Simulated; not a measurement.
# Bi3Pt: from a guess to a relaxed structure

Aim: relax a trial structure of Bi3Pt and see where it ends.

Method: DFT PBE, scalar-relativistic, plane waves, PAW.

## 1. Starting point

It takes space group Pm-3m (No. 221, cubic). Conventional cell: a = 4.749 Å, b = 4.749 Å, c = 4.749 Å, α = 90.00°, β = 90.00°, γ = 90.00°. Bi (site symmetry 4/mmm) is surrounded by 8 Bi at 3.36 Å and 4 Pt at 3.36 Å. Pt (site symmetry m-3m) has 12 Bi at 3.36 Å as nearest neighbours.

Structure file:

```
CELL_PARAMETERS angstrom
4.74884 0.00000 0.00000
0.00000 4.74884 0.00000
0.00000 0.00000 4.74884
ATOMIC_POSITIONS crystal
Bi 0.00000 0.50000 0.50000
Bi 0.50000 0.00000 0.50000
Bi 0.50000 0.50000 0.00000
Pt 0.00000 0.00000 0.00000
```

The cell is invented: species swapped into a database cell of VIr3 (Pm-3m, No. 221), with Pt on the V sites and Bi on the Ir sites. Its size is a rough estimate.

## 2. A first look at the guess

The input, input.yaml:

```yaml
crystal:
  lattice:
    - [4.74884476, 0.0, 0.0]
    - [0.0, 4.74884476, 0.0]
    - [0.0, 0.0, 4.74884476]
  atoms:
    - { symbol: Bi, position: [0.0, 0.5, 0.5] }
    - { symbol: Bi, position: [0.5, 0.0, 0.5] }
    - { symbol: Bi, position: [0.5, 0.5, 0.0] }
    - { symbol: Pt, position: [0.0, 0.0, 0.0] }
basis:
  ecutwfc: 420
kpoints:
  mp_grid: { grid: [4, 4, 4] }
hamiltonian:
  xc: pbe
scf:
  occupations: { method: gaussian, width: 0.1 }
  lower_state_search: "off"
output:
  forces: true
  stress: true
  eigenvalues: true
```

Run with:

```console
> dft run input.yaml --threads 1 --pin off --max-ram 2048MiB --backend cpu --events-out ev --progress --plain --runs-dir out
```

The log of the run:

```text
[... 32 lines left out ...]
SCF 1 converged in 6 iterations: F = -49711.954963 eV  dr2 = 2.49e-8
SCF converged after 6 iterations
Free energy (F): -49711.954963 eV
Harris-Foulkes:  -49711.954963 eV  (|F-HF|=9.66e-9)
Internal energy: -49711.943316 eV  (E = F + TS)
E sigma→0 (E₀):  -49711.949140 eV
Entropy (-TS):   -0.011647 eV (-2.912 meV/atom)
Fermi energy:    13.854899 eV
--- Per-component energies (eV) ---
  E_band       = -461.102603
  E_kinetic    = 1543.227001
  E_local      = -6112.228872  (includes V_loc(G=0)·N_el)
  E_nonlocal   = 1882.846506
  E_hartree    = 2054.027839
  E_xc         = -716.201758
  E_vxc        = -735.926659  (∫ρ·V_xc dr)
  E_paw        = -41443.204650  (= ΣΔE_a)
  E_vpaw       = -1147.071296  (= ΣTr[D̂ρ^β])
  E_aug_tail   = -0.001096  (compensation charges beyond the density's cutoff)
  E_ewald      = -6920.408286
  E_smearing   = -0.011647  (= −TS)
  E_closure    = -0.000000  (closes the sum)
  Σ components = -49711.954963   (vs F -49711.954963, Δ=0.00e0)
--- Forces (eV/Å), atoms counted from 1 ---
  atom   1  Bi     0.00000000     0.00000000    -0.00000000
  atom   2  Bi     0.00000000    -0.00000000    -0.00000000
  atom   3  Bi     0.00000000    -0.00000000     0.00000000
  atom   4  Pt    -0.00000000     0.00000000     0.00000000
  max |Σ_I F_I| component: 7.70e-29 eV/Å
--- Stress (GPa, compression-positive) ---
       -0.809732       0.000000       0.000000
        0.000000      -0.809732       0.000000
        0.000000       0.000000      -0.809732
  P = ⅓ Tr σ = -0.8097 GPa (-8.097 kbar)
--- Band table (eV; the first three rows and the last of 10) ---
  k-point 0: bands = ["-83.9132", "-38.1521", "-38.1521", "-38.1521", "-9.7862", "-9.7862", "-9.7862", "-9.7480", "-9.6624", "-9.6624", "-9.5647", "-9.5647", "-9.5647", "-9.5388", "-9.5388", "-9.4764", "-9.4502", "-9.4502", "-9.4502", "-0.1902", "4.1605", "4.1605", "9.3881", "9.3881", "9.3881", "11.4109", "11.4109", "11.4109", "11.5308", "11.5308", "12.2344", "14.4965", "14.4965", "14.4965", "16.3853", "16.3853", "16.3853"]
  k-point 1: bands = ["-83.9132", "-38.1522", "-38.1521", "-38.1521", "-9.7815", "-9.7402", "-9.7402", "-9.7202", "-9.6594", "-9.6380", "-9.5694", "-9.5660", "-9.5660", "-9.5629", "-9.5382", "-9.4998", "-9.4998", "-9.4987", "-9.4501", "0.1808", "3.1772", "4.2465", "9.5589", "9.5589", "9.8357", "10.8792", "11.4150", "11.5125", "11.5125", "11.6139", "13.4372", "14.0508", "14.0508", "14.7270", "14.9516", "16.1542", "16.1542"]
  k-point 2: bands = ["-83.9132", "-38.1523", "-38.1521", "-38.1521", "-9.7766", "-9.6784", "-9.6547", "-9.6355", "-9.6355", "-9.6185", "-9.6185", "-9.6025", "-9.5996", "-9.5743", "-9.5570", "-9.5570", "-9.5388", "-9.5337", "-9.4501", "0.8998", "1.9766", "4.3395", "9.6972", "9.6972", "10.3466", "10.4023", "11.4191", "11.6831", "12.2579", "12.2579", "12.6224", "12.6224", "12.9238", "14.8584", "16.8375", "16.8375", "17.4620"]
  k-point 9: bands = ["-83.9132", "-38.1522", "-38.1522", "-38.1522", "-9.7083", "-9.7083", "-9.7083", "-9.6920", "-9.6920", "-9.6920", "-9.6561", "-9.5585", "-9.5585", "-9.5585", "-9.5372", "-9.5372", "-9.4736", "-9.4736", "-9.4736", "2.6736", "2.6736", "2.6736", "7.4289", "8.9709", "8.9709", "8.9709", "11.4178", "11.6605", "11.6605", "11.8118", "11.8118", "11.8118", "17.7269", "17.7269", "18.2087", "18.2087", "18.2087"]
```

It took 2.1 s on 1 thread of Arm Neoverse V2, shared host; peak memory 0.35 GiB.

Read-out: pressure -0.8 GPa, largest force 0.00 eV/Å, gap on this mesh none (metal). The relaxation goes to the converged mesh at once.

(Part 1 of 2 ends here.)
